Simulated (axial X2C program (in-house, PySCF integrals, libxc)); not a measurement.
# ZrSi⁻: from the state search to constants, part 2 of 2

Computed with an in-house X2C program for linear molecules on PySCF integrals; all-electron X2C, Zr dyall-acv3z, Si dyall-av3z. The steps go on from the part before.

### 12 Correlated methods, 2c

Correlated methods: 9 electrons correlated (frozen shells, counted by type: Zr 4 s, 3 p, 1 d; Si 2 s, 1 p), 329 virtual spinors in MP2, 90 natural virtuals in coupled cluster.

Output of the correlated part at 2.315 Å:

```text
correlated 9  virtual 329  natural virtual 90  E(MP2) -0.165747993  MP2 remainder -0.008241081
iter   CCSD correlation   residual
   1     -0.171196809   1.70e-01
   2     -0.180306413   9.30e-02
   3     -0.185128448   6.05e-02
   4     -0.187491359   3.73e-02
   5     -0.188558060   2.08e-02
   6     -0.188962694   1.31e-02
   7     -0.189197137   8.81e-03
   8     -0.189354539   6.48e-03
   9     -0.189421525   4.97e-03
  10     -0.189528669   3.58e-03
  11     -0.189554796   2.37e-03
  12     -0.189601387   1.52e-03
  13     -0.189600281   9.34e-04
  14     -0.189615468   5.77e-04
  15     -0.189622312   3.36e-04
  16     -0.189629148   2.06e-04
  17     -0.189633755   1.17e-04
  18     -0.189636273   7.40e-05
  19     -0.189638373   5.01e-05
  20     -0.189639560   3.40e-05
  21     -0.189640149   2.54e-05
  22     -0.189640903   1.79e-05
  23     -0.189640798   1.14e-05
  24     -0.189640997   7.82e-06
  25     -0.189641062   4.42e-06
  26     -0.189641116   2.44e-06
  27     -0.189641161   1.27e-06
  28     -0.189641177   6.39e-07
(T) -0.016120173  T1 0.1243  D1 0.2245  max T2 0.096
```

MP2: No constants are quoted: the dipole of the HF reference doesn't run smoothly along the scan, a sign that its character may change, so the fit is set aside.

CCSD: No constants are quoted: the dipole of the HF reference doesn't run smoothly along the scan, a sign that its character may change, so the fit is set aside.

CCSD(T): No constants are quoted: the dipole of the HF reference doesn't run smoothly along the scan, a sign that its character may change, so the fit is set aside.

### 13 A higher determinant, 2c

State: Ω = 3/2 (excess of +ω over −ω: ω = 3/2).

Output at the reference distance:

```text
two-component X2C + atomic mean field  PBE0
basis functions 232  fitting functions 1102  grid points 5078
iter        total energy     max residual
   1      -3879.144475030     1.02e+01
   2      -3886.367747440     6.57e-02
   3      -3883.001228110     1.24e-01
   4      -3886.450242173     4.19e-02
   5      -3886.438482972     4.85e-02
   6      -3886.538654113     1.99e-02
   7      -3886.549669964     3.16e-03
   8      -3886.550033424     2.47e-03
   9      -3886.550176608     4.31e-04
  10      -3886.550192691     1.81e-04
  11      -3886.550197434     1.00e-04
  12      -3886.550201302     7.46e-05
  13      -3886.550203662     3.29e-05
  14      -3886.550204400     1.78e-05
  15      -3886.550204579     1.23e-05
  16      -3886.550204609     3.33e-06
  17      -3886.550204613     1.93e-06
  18      -3886.550204614     6.18e-07
converged
one-electron -5630.46250184  Coulomb 1753.21009322  exact exchange -33.34326724  xc functional -102.32831871  nuclear repulsion 128.00831020  atomic mean-field constant -1.63452023
```

```
R (Å)  E above the lowest PBE0 point (eV)
2.014                               1.923
2.107                               1.144
2.176                               0.769
2.245                               0.535
2.315                               0.414
2.396                               0.386
2.477                               0.447
2.581                               0.602
2.708                               0.833
```

Re = 2.377 Å, ωe = 435 cm⁻¹, Be = 0.1399 cm⁻¹, μ = -3.97 D.

### 14 The 2c curves together

Energy (eV) of the followed determinant, 2c, from each level's lowest point:

```
R (Å)   PBE0  HF (dipole not smooth)  MP2 (HF's dipole not smooth)  CCSD (HF's dipole not smooth)  CCSD(T) (HF's dipole not smooth)    LDA
2.014  0.984                     n/a                           n/a                            n/a                               n/a  0.979
2.107  0.406                   1.300                         0.235                          0.329                             0.232  0.410
2.176  0.156                   0.870                         0.620                          0.590                             0.555  0.162
2.245  0.029                   0.512                         0.340                          0.360                             0.351  0.034
2.315  0.000                   0.261                         0.148                          0.173                             0.173  0.000
2.396  0.059                   0.082                         0.027                          0.044                             0.046  0.053
2.477  0.168                   0.000                         0.000                          0.000                             0.000  0.179
2.581  0.338                   0.002                         0.070                          0.049                             0.046  0.415
2.708  0.564                   0.119                         0.268                            n/a                               n/a  0.762
2.894  0.888                   0.343                         0.997                            n/a                               n/a  1.228
```

The whole job took 5.8 min on 1 thread of Intel Xeon 6975P-C (Granite Rapids), shared host; peak memory 0.66 GiB.

### 15 What came out

What follows sums up all 2 parts.

Lowest determinant that the search found at its distance, spin-free: M_S = 1/2, Λ = 0 (beyond closed shells: σα).

Lowest determinant that the search found at its distance, 2c: Ω = 1/2 (excess of +ω over −ω: ω = 1/2).

```csv
Hamiltonian,level,Re (Å),ωe (cm⁻¹),De (eV)
spin-free,LDA,2.309,446,4.29
2c,LDA,2.309,445,4.29
```

No constants: spin-free PBE0 (fits of two degrees disagree); spin-free HF (the lowest point is the long end of the scan); spin-free MP2 (the dipole of the HF reference doesn't run smoothly along the scan, a sign that its character may change, so the fit is set aside); spin-free CCSD (the dipole of the HF reference doesn't run smoothly along the scan, a sign that its character may change, so the fit is set aside); spin-free CCSD(T) (the dipole of the HF reference doesn't run smoothly along the scan, a sign that its character may change, so the fit is set aside); 2c PBE0 (fits of two degrees disagree); 2c HF (the dipole of the solution doesn't run smoothly along the scan, a sign that its character may change, so the fit is set aside); 2c MP2 (the dipole of the HF reference doesn't run smoothly along the scan, a sign that its character may change, so the fit is set aside); 2c CCSD (the dipole of the HF reference doesn't run smoothly along the scan, a sign that its character may change, so the fit is set aside); 2c CCSD(T) (the dipole of the HF reference doesn't run smoothly along the scan, a sign that its character may change, so the fit is set aside).

Time per point (s) on 1 thread of Intel Xeon 6975P-C (Granite Rapids), shared host (2c runs); the times are rough: LDA 0.54.

**Reading.** At LDA, going from spin-free to two-component changes Re by 0 mÅ, ωe by -0.1 %, which is small (part of it comes from the scalar share of the two-electron terms). De moves by 0.00 eV; both De rest on single-determinant atoms, which can miss part of an open shell's spin–orbit lowering. At HF the two-component curve has its lowest point over 0.2 Å from the spin-free one, so it has likely passed to another state. The highest occupied level is positive at the mean-field levels quoted, but negative in the Hartree–Fock runs, so self-interaction plays a part.

De refers to Zr + Si-, each in the lowest determinant found, which need not be this curve's own limit. Each curve is one determinant whose occupation by symmetry is held fixed; it was picked as the lowest of a PBE0 search that is not exhaustive. Dissociation energies refer to the lowest single-determinant-based atoms at the same level and basis. Density functionals use the spin component along the axis (collinear).
